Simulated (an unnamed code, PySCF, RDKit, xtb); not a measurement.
# Isomers of C6H7FOSi, a sample narrowed down, part 2 of 2

Which of a sample of isomers of C6H7FOSi is the most stable in the gas at 298.15 K, and what are its properties? The sample is small against all isomers, and the most stable one of this formula need not be in it.

xtb, the unnamed code and PySCF; isolated molecules. The steps go on from the part before.

## (11) c243b at CCSD(T)/def2-SVP

File input.yaml:

```yaml
crystal:
  periodic: [false, false, false]
  atoms:
    - {symbol: C, position_ang: [0.993936, -0.066298, 2.119105]}
    - {symbol: C, position_ang: [2.196344, -0.561343, 1.615189]}
    - {symbol: C, position_ang: [2.270236, -0.838285, 0.249336]}
    - {symbol: C, position_ang: [1.174105, -0.627095, -0.591369]}
    - {symbol: C, position_ang: [-0.023905, -0.128035, -0.056870]}
    - {symbol: C, position_ang: [-0.116023, 0.155668, 1.312967]}
    - {symbol: F, position_ang: [0.901431, 0.206290, 3.428507]}
    - {symbol: O, position_ang: [-1.127198, 0.100990, -0.813043]}
    - {symbol: Si, position_ang: [-1.356859, -0.116698, -2.465724]}
    - {symbol: H, position_ang: [3.040345, -0.719297, 2.287472]}
    - {symbol: H, position_ang: [3.200321, -1.226853, -0.171552]}
    - {symbol: H, position_ang: [1.253183, -0.850695, -1.657316]}
    - {symbol: H, position_ang: [-1.160792, -1.546732, -2.837007]}
    - {symbol: H, position_ang: [-0.402829, 0.725814, -3.241146]}
    - {symbol: H, position_ang: [-2.755580, 0.303923, -2.718992]}
    - {symbol: H, position_ang: [-1.043747, 0.543386, 1.733481]}
basis:
  gaussian: {orbitals: def2-SVP}
correlation: {method: ccsd_t, frozen_orbitals: {C: 1, H: 0, F: 1, Si: 5, O: 1}}
```

The run is started by

```console
dft run input.yaml --threads 4 --pin off --max-ram 7830MiB --events-out events.jsonl --progress --plain --runs-dir runs
```

Log, cut to the lines that bear on the results:

```text
Warning: RAYON_NUM_THREADS=4 ignored (pool sized by the plan → 4); use --threads N
Functional definition: HF
  name "HF"
[...]
1656 factors; integrals over basis functions are off by at most 1.4e-3 eV
[...]
mean field -18888.58821356 eV, -694.1428137035 hartree, gradient 1.6e-6 eV, S^2 0.000000; 0 other end points of the search recorded, 0 dependent functions left out; unrestricted orbitals would lower it
13 core orbitals not correlated: weight in the atoms' cores, before any rotation towards them, 1.000 or more for the frozen orbitals, at most 0.000 for the correlated occupied ones
reference -18888.58821356 eV, -694.1428137035 hartree; 24, 24 occupied and 128, 128 virtual orbitals, 1656 factors
second order -33.57222294 eV of doubles, -0.00000000 eV of singles
cycle   1  -33.89973279 eV  change   -3.3e-1 eV  update   1.4e-1
[...]
cycle   9  -35.06699109 eV  change   -3.2e-5 eV  update   5.5e-5
perturbative correction -1.29669028 eV, -0.0476524889 hartree
Total energy: -18924.95189493 eV, -695.4791543456 hartree
```

Run time: 81 s. Hardware: 4 threads of Arm Neoverse V1, shared host; peak memory 1.9 GiB.

The reference is strongly spin-contaminated for c284bt (⟨S²⟩ 2.34), so the correlated energies there are unreliable.

For c284b, c243b the log finds that unrestricted Hartree-Fock orbitals lie lower, a sign to watch the closed-shell reference there.

## (12) The ranking

Energies in kcal/mol from c284b; G adds the thermal terms to the CCSD(T)/def2-SVP + MP2/def2-TZVPP - MP2/def2-SVP energy. The columns left of the relaxed level are at the tight-binding geometries.

```csv
label,SMILES,spin,r2SCAN-D4/def2-SVP,B3LYP-D3(BJ)/def2-SVP,HF/def2-SVP,MP2/def2-SVP,CCSD(T)/def2-SVP + MP2/def2-TZVPP - MP2/def2-SVP,G,share at equilibrium,T1
c284b,O[SiH2]c1cccc(F)c1,singlet,0.0,0.0,0.0,0.0,0.0,0.0,100.0 %,0.012
c243b,Fc1cccc(O[SiH3])c1,singlet,10.9,9.7,10.6,13.4,16.1,15.3,< 0.1 %,0.012
c284bt,O[SiH2]c1cccc(F)c1,triplet,93.4,83.6,60.7,108.3,88.8,85.2,< 0.1 %,0.027
```

Lowest found: c284b, `O[SiH2]c1cccc(F)c1`, a singlet. Bond lengths: C1–C2 1.406 Å, C2–C3 1.398 Å, C3–C4 1.397 Å, C4–C5 1.393 Å, C1–C6 1.406 Å, C5–C6 1.392 Å, C5–F7 1.341 Å, C1–Si9 1.881 Å, O8–Si9 1.672 Å, O8–H10 0.965 Å, Si9–H11 1.486 Å, Si9–H12 1.495 Å, C2–H13 1.094 Å, C3–H14 1.093 Å, C4–H15 1.091 Å, C6–H16 1.093 Å. Some angles: C1–C2–C3 120.7°, C2–C1–C6 118.8°, C2–C1–Si9 121.7°, C6–C1–Si9 119.5°, C2–C3–C4 120.4°, C3–C4–C5 118.6°, C4–C5–C6 121.8°, C4–C5–F7 119.0°, C6–C5–F7 119.2°, C1–C6–C5 119.6°.

```xyz
16

C    -1.1890   -0.8008    0.6973
C    -0.3045   -0.2490   -0.2465
C     0.0692    1.0957   -0.1746
C    -0.4262    1.9127    0.8450
C    -1.2962    1.3585    1.7812
C    -1.6837    0.0228    1.7232
F    -1.7710    2.1351    2.7666
O    -2.2248   -3.1227    2.1166
Si   -1.7393   -2.5967    0.6054
H    -1.5662   -3.0858    2.8204
H    -2.9340   -2.7657   -0.2618
H    -0.6078   -3.3987    0.0480
H     0.1045   -0.8750   -1.0446
H     0.7565    1.5144   -0.9136
H    -0.1486    2.9650    0.9288
H    -2.3674   -0.3646    2.4825
```

## (13) Density, orbitals and dipole (PBE0/def2-SVPD)

File input.yaml:

```yaml
crystal:
  periodic: [false, false, false]
  atoms:
    - {symbol: C, position_ang: [-1.189041, -0.800811, 0.697267]}
    - {symbol: C, position_ang: [-0.304514, -0.249046, -0.246454]}
    - {symbol: C, position_ang: [0.069155, 1.095691, -0.174584]}
    - {symbol: C, position_ang: [-0.426201, 1.912706, 0.844988]}
    - {symbol: C, position_ang: [-1.296151, 1.358504, 1.781178]}
    - {symbol: C, position_ang: [-1.683717, 0.022760, 1.723248]}
    - {symbol: F, position_ang: [-1.770962, 2.135066, 2.766626]}
    - {symbol: O, position_ang: [-2.224825, -3.122656, 2.116550]}
    - {symbol: Si, position_ang: [-1.739305, -2.596683, 0.605370]}
    - {symbol: H, position_ang: [-1.566151, -3.085827, 2.820419]}
    - {symbol: H, position_ang: [-2.934013, -2.765728, -0.261847]}
    - {symbol: H, position_ang: [-0.607824, -3.398726, 0.048016]}
    - {symbol: H, position_ang: [0.104507, -0.875015, -1.044608]}
    - {symbol: H, position_ang: [0.756532, 1.514399, -0.913597]}
    - {symbol: H, position_ang: [-0.148601, 2.964975, 0.928823]}
    - {symbol: H, position_ang: [-2.367354, -0.364568, 2.482472]}
basis:
  gaussian:
    orbitals: def2-SVPD
hamiltonian:
  xc: pbe0
output: {forces: true, orbitals: {seedname: orbitals}}
```

The run is started by

```console
dft run input.yaml --threads 4 --pin off --max-ram 7830MiB --events-out events.jsonl --progress --plain --runs-dir runs
```

Log, cut to the lines that bear on the results:

```text
Warning: RAYON_NUM_THREADS=4 ignored (pool sized by the plan → 4); use --threads N
Functional definition: PBE0
  name "PBE0"
[...]
2077 factors; their error is unknown
[...]
mean field -18953.04417146 eV, -696.5115264663 hartree, gradient 2.4e-5 eV, S^2 0.000000; 0 other end points of the search recorded, 0 dependent functions left out
[...]
reference -18953.04421724 eV, -696.5115281488 hartree; 37, 37 occupied and 209, 209 virtual orbitals, 2077 factors
[...]
Atom 11 at    -0.607824    -3.398726     0.048016 Å, force     0.012105    -0.032784     0.027392 eV/Å
Atom 12 at     0.104507    -0.875015    -1.044608 Å, force    -0.010942     0.026714     0.020313 eV/Å
Atom 13 at     0.756532     1.514399    -0.913597 Å, force    -0.027454    -0.016405     0.030928 eV/Å
Atom 14 at    -0.148601     2.964975     0.928823 Å, force     0.005585    -0.029078    -0.018660 eV/Å
Atom 15 at    -2.367354    -0.364568     2.482472 Å, force    -0.007046     0.016313    -0.022552 eV/Å
Dipole moment:     0.400527     0.026489    -0.156406 e Å
```

Wall time 11 s (4 threads of Arm Neoverse V1, shared host); peak memory 0.96 GiB.

## (14) Electronic excitations (TD-PBE0/def2-SVPD)

An in-house driver calls PySCF's response routines at TD-PBE0/def2-SVPD; it has no typed input.

Log:

```text
coarse grid: 14656 points
cycle   1  E = -696.2946748957  dE =  1.272e+00  |g| = 7.724e-01  |ddm| = 9.882e+00
cycle   2  E = -696.1298760183  dE =  1.648e-01  |g| = 1.200e+00  |ddm| = 3.373e+00
cycle   3  E = -696.4102559868  dE = -2.804e-01  |g| = 1.069e-01  |ddm| = 1.699e+00
cycle   4  E = -696.4124652807  dE = -2.209e-03  |g| = 4.368e-02  |ddm| = 3.602e-01
cycle   5  E = -696.4128776773  dE = -4.124e-04  |g| = 8.758e-03  |ddm| = 1.350e-01
cycle   6  E = -696.4128902638  dE = -1.259e-05  |g| = 4.914e-03  |ddm| = 4.095e-02
cycle   7  E = -696.4128967413  dE = -6.477e-06  |g| = 9.515e-04  |ddm| = 1.546e-02
final grid: 139592 points
cycle   8  E = -696.5115983806  dE = -3.019e-05  |g| = 8.079e-03  |ddm| = 1.756e-01
cycle   9  E = -696.5115830609  dE =  1.532e-05  |g| = 1.198e-02  |ddm| = 5.109e-02
cycle  10  E = -696.5116135475  dE = -3.049e-05  |g| = 1.013e-03  |ddm| = 2.684e-02
cycle  11  E = -696.5116137699  dE = -2.225e-07  |g| = 2.212e-04  |ddm| = 2.925e-03
cycle  12  E = -696.5116137800  dE = -1.008e-08  |g| = 9.254e-05  |ddm| = 1.281e-03
cycle  13  E = -696.5116137819  dE = -1.900e-09  |g| = 3.695e-05  |ddm| = 2.835e-04
cycle  14  E = -696.5116137823  dE = -3.720e-10  |g| = 6.384e-06  |ddm| = 1.235e-04
converged SCF energy = -696.5116137823

Static polarisability (au): isotropic 98.860, principal 66.067 103.620 126.895

Singlet excitations
state   eV       nm        f      main configurations
  1   5.1802    239.3   0.02445   H->L 0.68, H-1->L+1 0.23
  2   5.8635    211.5   0.06726   H-1->L 0.57, H->L+1 0.33, H->L 0.08
  3   6.2924    197.0   0.01466   H-2->L 0.91
  4   6.5111    190.4   0.05892   H->L+2 0.78, H-1->L+1 0.14
  5   6.6083    187.6   0.29380   H->L+1 0.41, H-1->L 0.24, H-1->L+2 0.23
  6   6.7693    183.2   0.16554   H-2->L+1 0.50, H-1->L+1 0.25, H->L+2 0.11
  7   6.8789    180.2   0.24354   H-2->L+1 0.38, H-1->L+1 0.28, H->L 0.08
  8   6.9622    178.1   0.18583   H-1->L+2 0.67, H->L+1 0.11

Triplet excitations (Tamm-Dancoff, eV): 3.9429 4.3366 4.6015
```

The roots found:

```csv
excited state,energy (eV),strength
1,5.180,0.0244
2,5.864,0.0673
3,6.292,0.0147
4,6.511,0.0589
5,6.608,0.2938
6,6.769,0.1655
7,6.879,0.2435
8,6.962,0.1858
```

## (15) NMR shieldings (GIAO PBE0/pcSseg-1)

An in-house driver calls PySCF's response routines at GIAO PBE0/pcSseg-1; it has no typed input.

Log:

```text
coarse grid: 14656 points
cycle   1  E = -696.6274838243  dE =  1.347e+00  |g| = 8.228e-01  |ddm| = 3.909e+00
cycle   2  E = -696.4734568252  dE =  1.540e-01  |g| = 1.232e+00  |ddm| = 1.805e+00
cycle   3  E = -696.7500849054  dE = -2.766e-01  |g| = 1.071e-01  |ddm| = 1.245e+00
cycle   4  E = -696.7522678831  dE = -2.183e-03  |g| = 4.189e-02  |ddm| = 1.326e-01
cycle   5  E = -696.7526303034  dE = -3.624e-04  |g| = 1.020e-02  |ddm| = 4.448e-02
cycle   6  E = -696.7526491113  dE = -1.881e-05  |g| = 5.310e-03  |ddm| = 1.434e-02
cycle   7  E = -696.7526566538  dE = -7.542e-06  |g| = 1.031e-03  |ddm| = 5.630e-03
final grid: 139592 points
cycle   8  E = -696.8213988662  dE = -3.187e-05  |g| = 8.615e-03  |ddm| = 3.732e-02
cycle   9  E = -696.8213836169  dE =  1.525e-05  |g| = 1.252e-02  |ddm| = 1.915e-02
cycle  10  E = -696.8214151953  dE = -3.158e-05  |g| = 1.152e-03  |ddm| = 1.149e-02
cycle  11  E = -696.8214154590  dE = -2.638e-07  |g| = 2.482e-04  |ddm| = 1.354e-03
cycle  12  E = -696.8214154700  dE = -1.094e-08  |g| = 1.309e-04  |ddm| = 3.457e-04
cycle  13  E = -696.8214154743  dE = -4.285e-09  |g| = 3.145e-05  |ddm| = 1.473e-04
cycle  14  E = -696.8214154745  dE = -2.478e-10  |g| = 5.588e-06  |ddm| = 3.532e-05
converged SCF energy = -696.8214154745

GIAO shielding tensors (ppm)
atom      isotropic    diamagn.    paramagn.     s11        s22        s33       span
  0 C       40.691     261.503    -220.811    -47.513    -10.806    180.393    227.906
  1 C       50.609     255.307    -204.698    -62.384     37.458    176.753    239.137
  2 C       48.214     256.161    -207.946    -60.652     33.624    171.672    232.324
  3 C       60.702     257.496    -196.795    -26.368     43.301    165.172    191.540
  4 C       12.667     256.399    -243.732    -78.272     30.519     85.752    164.024
  5 C       57.732     255.704    -197.972    -36.830     41.802    168.225    205.055
  6 F      285.461     477.987    -192.526    209.126    290.790    356.466    147.340
  7 O      315.090     386.835     -71.745    283.627    320.188    341.454     57.827
  8 Si     371.397     879.660    -508.264    330.858    347.987    435.345    104.487
  9 H       30.285      31.629      -1.344     23.033     25.609     42.214     19.180
 10 H       25.960      27.798      -1.838     22.760     24.583     30.537      7.778
 11 H       25.868      29.336      -3.468     21.707     25.265     30.633      8.927
 12 H       23.944      34.315     -10.370     20.343     23.655     27.835      7.492
 13 H       23.761      32.511      -8.750     20.355     24.410     26.519      6.164
 14 H       24.054      29.672      -5.618     20.591     24.552     27.020      6.429
 15 H       23.673      30.438      -6.764     19.422     22.435     29.163      9.741
```

Isotropic shieldings, averaged over atoms that the bond graph makes equivalent (absolute, not shifts):

```csv
atoms,shielding (ppm)
C1,40.7
C2,50.6
C3,48.2
C4,60.7
C5,12.7
C6,57.7
F7,285.5
O8,315.1
Si9,371.4
H10,30.29
"H11, H12",25.91
H13,23.94
H14,23.76
H15,24.05
H16,23.67
```

## (16) The cation at the same geometry (PBE0/def2-SVPD)

input.yaml, as its differences from that of step 13:

```diff
@@ -20,6 +20,5 @@
 basis:
-  gaussian:
-    orbitals: def2-SVPD
-hamiltonian:
-  xc: pbe0
-output: {forces: true, orbitals: {seedname: orbitals}}
+  gaussian: {orbitals: def2-SVPD}
+total_charge: 1
+magnetization: {spin_polarized: true, initial_magnetization: 1}
+hamiltonian: {xc: pbe0}
```

The run is started by

```console
dft run input.yaml --threads 4 --pin off --max-ram 7830MiB --events-out events.jsonl --progress --plain --runs-dir runs
```

Log, cut to the lines that bear on the results:

```text
Warning: RAYON_NUM_THREADS=4 ignored (pool sized by the plan → 4); use --threads N
[... 2 set-up lines as earlier in the session ...]
[...]
2077 factors; their error is unknown
[...]
mean field -18943.81697734 eV, -696.1724333368 hartree, gradient 1.7e-5 eV, S^2 0.765470; 5 other end points of the search recorded, 0 dependent functions left out
reference -18943.81702451 eV, -696.1724350704 hartree; 37, 36 occupied and 209, 210 virtual orbitals, 2077 factors
Total energy: -18943.81702451 eV, -696.1724350704 hartree
```

It took 50 s on 4 threads of Arm Neoverse V1, shared host; peak memory 1.7 GiB.

Difference from the parent: 9.23 eV.

## (17) The anion at the same geometry (PBE0/def2-SVPD)

File input.yaml:

```yaml
crystal:
  periodic: [false, false, false]
  atoms:
    - symbol: C
      position_ang: [-1.189041, -0.800811, 0.697267]
    - symbol: C
      position_ang: [-0.304514, -0.249046, -0.246454]
    - symbol: C
      position_ang: [0.069155, 1.095691, -0.174584]
    - symbol: C
      position_ang: [-0.426201, 1.912706, 0.844988]
    - symbol: C
      position_ang: [-1.296151, 1.358504, 1.781178]
    - symbol: C
      position_ang: [-1.683717, 0.022760, 1.723248]
    - symbol: F
      position_ang: [-1.770962, 2.135066, 2.766626]
    - symbol: O
      position_ang: [-2.224825, -3.122656, 2.116550]
    - symbol: Si
      position_ang: [-1.739305, -2.596683, 0.605370]
    - symbol: H
      position_ang: [-1.566151, -3.085827, 2.820419]
    - symbol: H
      position_ang: [-2.934013, -2.765728, -0.261847]
    - symbol: H
      position_ang: [-0.607824, -3.398726, 0.048016]
    - symbol: H
      position_ang: [0.104507, -0.875015, -1.044608]
    - symbol: H
      position_ang: [0.756532, 1.514399, -0.913597]
    - symbol: H
      position_ang: [-0.148601, 2.964975, 0.928823]
    - symbol: H
      position_ang: [-2.367354, -0.364568, 2.482472]
basis:
  gaussian:
    orbitals: def2-SVPD
total_charge: -1
magnetization:
  spin_polarized: true
  initial_magnetization: 1
hamiltonian:
  xc: pbe0
scf:
  lower_state_search: off
```

The run is started by

```console
dft run input.yaml --threads 4 --pin off --max-ram 7830MiB --events-out events.jsonl --progress --plain --runs-dir runs
```

Log, cut to the lines that bear on the results:

```text
Warning: RAYON_NUM_THREADS=4 ignored (pool sized by the plan → 4); use --threads N
[... 2 set-up lines as earlier in the session ...]
[...]
2077 factors; their error is unknown
[...]
mean field -18952.53596522 eV, -696.4928502317 hartree, gradient 9.6e-6 eV, S^2 0.757544; 0 other end points of the search recorded, 0 dependent functions left out
reference -18952.53602045 eV, -696.4928522613 hartree; 38, 37 occupied and 208, 209 virtual orbitals, 2077 factors
Total energy: -18952.53602045 eV, -696.4928522613 hartree
Checks for a lower state left out: stability, starts, cluster_reference, orbital_swaps, neighbouring_geometries, increment
```

Run time: 14 s. Hardware: 4 threads of Arm Neoverse V1, shared host; peak memory 1.1 GiB.

Parent less the species with the added electron: -0.51 eV. The extra electron isn't bound at this geometry, so the number measures the basis, not the molecule.

## (18) The triplet at the same geometry (PBE0/def2-SVPD)

input.yaml, as its differences from that of step 17:

```diff
@@ -36,11 +36,4 @@
 basis:
-  gaussian:
-    orbitals: def2-SVPD
-total_charge: -1
-magnetization:
-  spin_polarized: true
-  initial_magnetization: 1
-hamiltonian:
-  xc: pbe0
-scf:
-  lower_state_search: off
+  gaussian: {orbitals: def2-SVPD}
+magnetization: {spin_polarized: true, initial_magnetization: 2}
+hamiltonian: {xc: pbe0}
```

The run is started by

```console
dft run input.yaml --threads 4 --pin off --max-ram 7830MiB --events-out events.jsonl --progress --plain --runs-dir runs
```

Log, cut to the lines that bear on the results:

```text
Warning: RAYON_NUM_THREADS=4 ignored (pool sized by the plan → 4); use --threads N
[... 2 set-up lines as earlier in the session ...]
[...]
2077 factors; their error is unknown
[...]
mean field -18949.01441271 eV, -696.3634355639 hartree, gradient 3.0e-5 eV, S^2 2.054905; 4 other end points of the search recorded, 0 dependent functions left out
reference -18949.01445866 eV, -696.3634372526 hartree; 38, 36 occupied and 208, 210 virtual orbitals, 2077 factors
Total energy: -18949.01445866 eV, -696.3634372526 hartree
```

Run time: 26 s. Hardware: 4 threads of Arm Neoverse V1, shared host; peak memory 1.2 GiB.

It lies 4.03 eV above the singlet.

## (19) Results

This closing draws on all 2 parts.

| quantity | value |
| --- | --- |
| lowest structure found | O[SiH2]c1cccc(F)c1, singlet |
| next finalist | Fc1cccc(O[SiH3])c1, singlet, 15.3 kcal/mol higher in G |
| share at equilibrium, among the finalists | 100.0 % |
| funnel | 37 starts, 30 minima at GFN2-xTB, 6 screening runs, 3 relaxed, 3 ranked |
| dipole moment (PBE0/def2-SVPD) | 2.07 D |
| HOMO energy (PBE0/def2-SVPD) | -7.41 eV |
| LUMO energy (PBE0/def2-SVPD) | -1.10 eV |
| HOMO–LUMO gap (PBE0/def2-SVPD) | 6.31 eV |
| lowest excitation (TD-PBE0/def2-SVPD) | 5.18 eV (f = 0.024) |
| strongest of the states computed, same level | 6.61 eV (f = 0.294) |
| lowest triplet excitation, same level, Tamm-Dancoff | 3.94 eV |
| vertical ionisation energy | 9.23 eV |
| vertical electron affinity | -0.51 eV (unbound: the value depends on the basis) |
| vertical triplet less singlet | +4.03 eV |

**Reading.** The search ends on `O[SiH2]c1cccc(F)c1`. Among the finalists first place is clear (15.3 kcal/mol); structures outside the list aren't covered. r2SCAN-D4/def2-SVP, B3LYP-D3(BJ)/def2-SVP, HF/def2-SVP and MP2/def2-SVP already put its bonding pattern lowest among the structures in one piece. The search is not exhaustive (a finite list of starts, one conformer a finalist), so a lower isomer can't be ruled out. Only 14 drawn patterns were tried, so whole families of isomers are missing, and the result ranks this sample alone. The lowest isomer need not be the one that is made and kept in a bottle, which depends on barriers.
